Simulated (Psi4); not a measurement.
# KT2/DZVP run of SbH2Cl (SMILES [Cl][SbH2])

What is the vertical electron affinity of SbH2Cl at KT2/DZVP? 

The results are computed with Psi4 1.11.

3 further runs of the same task are left out: 2 that didn't finish, 1 set aside as unsound or not needed.

### Step 1. The system as given

SbH2Cl: 4 atoms, total charge 0, spin state singlet. As SMILES, `[Cl][SbH2]`. The shape is that of a PBE0-D4/def2-TZVP optimisation.

Bond lengths: Cl1–Sb2 2.356 Å, Sb2–H3 1.712 Å, Sb2–H4 1.713 Å. Angles: Cl1–Sb2–H3 94.4°, Cl1–Sb2–H4 94.4°, H3–Sb2–H4 90.3°.

### Step 2. A single-point energy at KT2/DZVP

calc.dat reads:

```
memory 1600 mb

molecule {
  0 1
  Cl
  Sb 1 2.355746
  H 2 1.712464 1 94.41324
  H 2 1.712507 3 90.31283 1 94.44755
  symmetry c1
}

set {
  scf_type pk
}

energy("kt2/DZVP")
```

Started as:

```
$ psi4 -n 1 calc.dat calc.out
```

calc.out:

```text
[...]
  Running in c1 symmetry.
[...]
  Nuclear repulsion =  232.456852694786960
[...]
  Multiplicity = 1
[...]
  Nalpha       = 35
  Nbeta        = 35
[...]
    Number of basis functions: 58
[...]
   @RKS iter   1: -6796.51805014385172   -2.14402e+00   1.05722e-02 DIIS/ADIIS
[...]
   @RKS iter   8: -6796.77418700526323   -9.12978e-08   3.64251e-07 DIIS
[...]
    Orbital Energies [Eh]
    ---------------------
    Doubly Occupied:
       1A   -1074.798624     2A   -160.071463     3A   -150.008354
       4A   -150.007656     5A   -150.007111     6A   -101.603933
       7A    -31.456202     8A    -27.275004     9A    -27.272739
      10A    -27.271134    11A    -19.536656    12A    -19.536387
      13A    -19.535340    14A    -19.533882    15A    -19.533762
      16A     -9.357341    17A     -7.142166    18A     -7.133952
      19A     -7.133501    20A     -5.189563    21A     -3.771013
      22A     -3.765493    23A     -3.760639    24A     -1.382083
      25A     -1.379607    26A     -1.375538    27A     -1.372849
      28A     -1.369966    29A     -0.749592    30A     -0.519416
      31A     -0.353513    32A     -0.343934    33A     -0.300766
      34A     -0.276755    35A     -0.241351
[...]
  @RKS Final Energy: -6796.77418700526323
   => Energetics <=
    Nuclear Repulsion Energy =            232.4568526947869600
    One-Electron Energy =               -9794.5958963297052833
    Two-Electron Energy =                2980.6999674178623536
    DFT Exchange-Correlation Energy =    -215.3351107882081976
    Empirical Dispersion Energy =           0.0000000000000000
    VV10 Nonlocal Energy =                  0.0000000000000000
    Total Energy =                      -6796.7741870052632294
[...]
 Multipole Moments:
 ------------------------------------------------------------------------------------
     Multipole            Electronic (a.u.)      Nuclear  (a.u.)        Total (a.u.)
 ------------------------------------------------------------------------------------
 L = 1.  Multiply by 2.5417464519 to convert [e a0] to [Debye]
 Dipole X            :          1.7105373           -1.7847648           -0.0742275
 Dipole Y            :          1.6909813           -1.7644021           -0.0734207
 Dipole Z            :          7.2886873           -6.3866354            0.9020519
 Magnitude           :                                                    0.9080738
[...]
```

Wall time 2.2 s (1 thread of INTEL XEON PLATINUM 8581C at 2.30GHz (Emerald Rapids), shared host); peak memory 0.33 GiB.

### Step 3. The doublet anion

run.py reads:

```python
import numpy as np
from ase.calculators.psi4 import Psi4
from ase import Atoms

a = Atoms(['Cl', 'Sb', 'H', 'H'], positions=[
    [-1.784500, 0.288700, -0.631500],
    [0.502100, -0.275300, -0.577600],
    [0.379700, -1.183700, 0.868900],
    [0.958300, 1.110000, 0.319900],
])
calc = Psi4(atoms=a, method='kt2', basis='DZVP', memory='1600MB', num_threads=1, charge=-1, multiplicity=2, label='clh2sb', reference='uks')
calc.psi4.set_options({'scf_type': 'pk'})
a.calc = calc

print(f'energy: {a.get_potential_energy():.6f} eV')
```

Started as:

```
$ python run.py
```

clh2sb.dat:

```text
[...]
  Running in c1 symmetry.
[...]
  Nuclear repulsion =  232.456818742583835
[...]
  Multiplicity = 2
[...]
  Nalpha       = 36
  Nbeta        = 35
[...]
    Number of basis functions: 58
[...]
   @UKS iter   1: -6796.33809058848328   -1.96406e+00   1.24568e-02 DIIS/ADIIS
[...]
   @UKS iter  10: -6796.77503843613067   -4.14002e-09   2.78918e-07 DIIS
[...]
   @S^2 Observed:                7.512175216E-01
[...]
    Orbital Energies [Eh]
    ---------------------
    Alpha Occupied:
       1A   -1074.563145     2A   -159.835997     3A   -149.772560
       4A   -149.772428     5A   -149.771954     6A   -101.378669
       7A    -31.221052     8A    -27.038333     9A    -27.038303
      10A    -27.036920    11A    -19.300701    12A    -19.300665
      13A    -19.299775    14A    -19.299764    15A    -19.299491
      16A     -9.132968    17A     -6.916400    18A     -6.910816
      19A     -6.910321    20A     -4.955209    21A     -3.533162
      22A     -3.532419    23A     -3.528742    24A     -1.145559
      25A     -1.144544    26A     -1.142337    27A     -1.140451
      28A     -1.139240    29A     -0.535175    30A     -0.304206
      31A     -0.141540    32A     -0.137362    33A     -0.094136
      34A     -0.071303    35A     -0.034713    36A      0.094883
[...]
  @UKS Final Energy: -6796.77503843613067
   => Energetics <=
    Nuclear Repulsion Energy =            232.4568187425838346
    One-Electron Energy =               -9810.5912984980132023
    Two-Electron Energy =                2996.9321062210319724
    DFT Exchange-Correlation Energy =    -215.5726649017325940
    Empirical Dispersion Energy =           0.0000000000000000
    VV10 Nonlocal Energy =                  0.0000000000000000
    Total Energy =                      -6796.7750384361306715
[...]
 Multipole Moments:
 ------------------------------------------------------------------------------------
     Multipole            Electronic (a.u.)      Nuclear  (a.u.)        Total (a.u.)
 ------------------------------------------------------------------------------------
 L = 1.  Multiply by 2.5417464519 to convert [e a0] to [Debye]
 Dipole X            :          6.5876184           -6.1175569            0.4700615
 Dipole Y            :         -2.2102642            2.0935212           -0.1167431
 Dipole Z            :         -2.2900045            2.2978891            0.0078846
 Magnitude           :                                                    0.4844058
[...]
```

Standard output:

```text
energy: -184949.669292 eV
```

Wall time 3 s (1 thread of INTEL XEON PLATINUM 8581C at 2.30GHz (Emerald Rapids), shared host); peak memory 0.34 GiB.

### Step 4. Results

At KT2/DZVP:

| quantity | value |
| --- | --- |
| singlet SbH2Cl: total energy | -6796.77419 Eh |
| singlet SbH2Cl: dipole moment | 2.31 D |
| singlet SbH2Cl: HOMO energy | -6.57 eV |
| singlet SbH2Cl: LUMO energy | -2.69 eV |
| singlet SbH2Cl: HOMO–LUMO gap | 3.87 eV |
| doublet anion: total energy | -6796.77504 Eh |
| doublet anion: HOMO energy (highest over α and β) | 2.58 eV |
| doublet anion: LUMO energy (lowest over α and β) | 3.37 eV |
| doublet anion: ⟨S²⟩ | 0.751 |
| vertical electron affinity (to the doublet anion) | 0.023 eV |

In words: At fixed nuclei the extra electron is bound by 0.02 eV (2.2 kJ/mol). The basis has no diffuse functions, so the error can be as large as this value. The HOMO (doublet anion) lies at positive energy, 2.58 eV, as semi-local functionals often give for anions; only total energies tell whether the electron is bound.
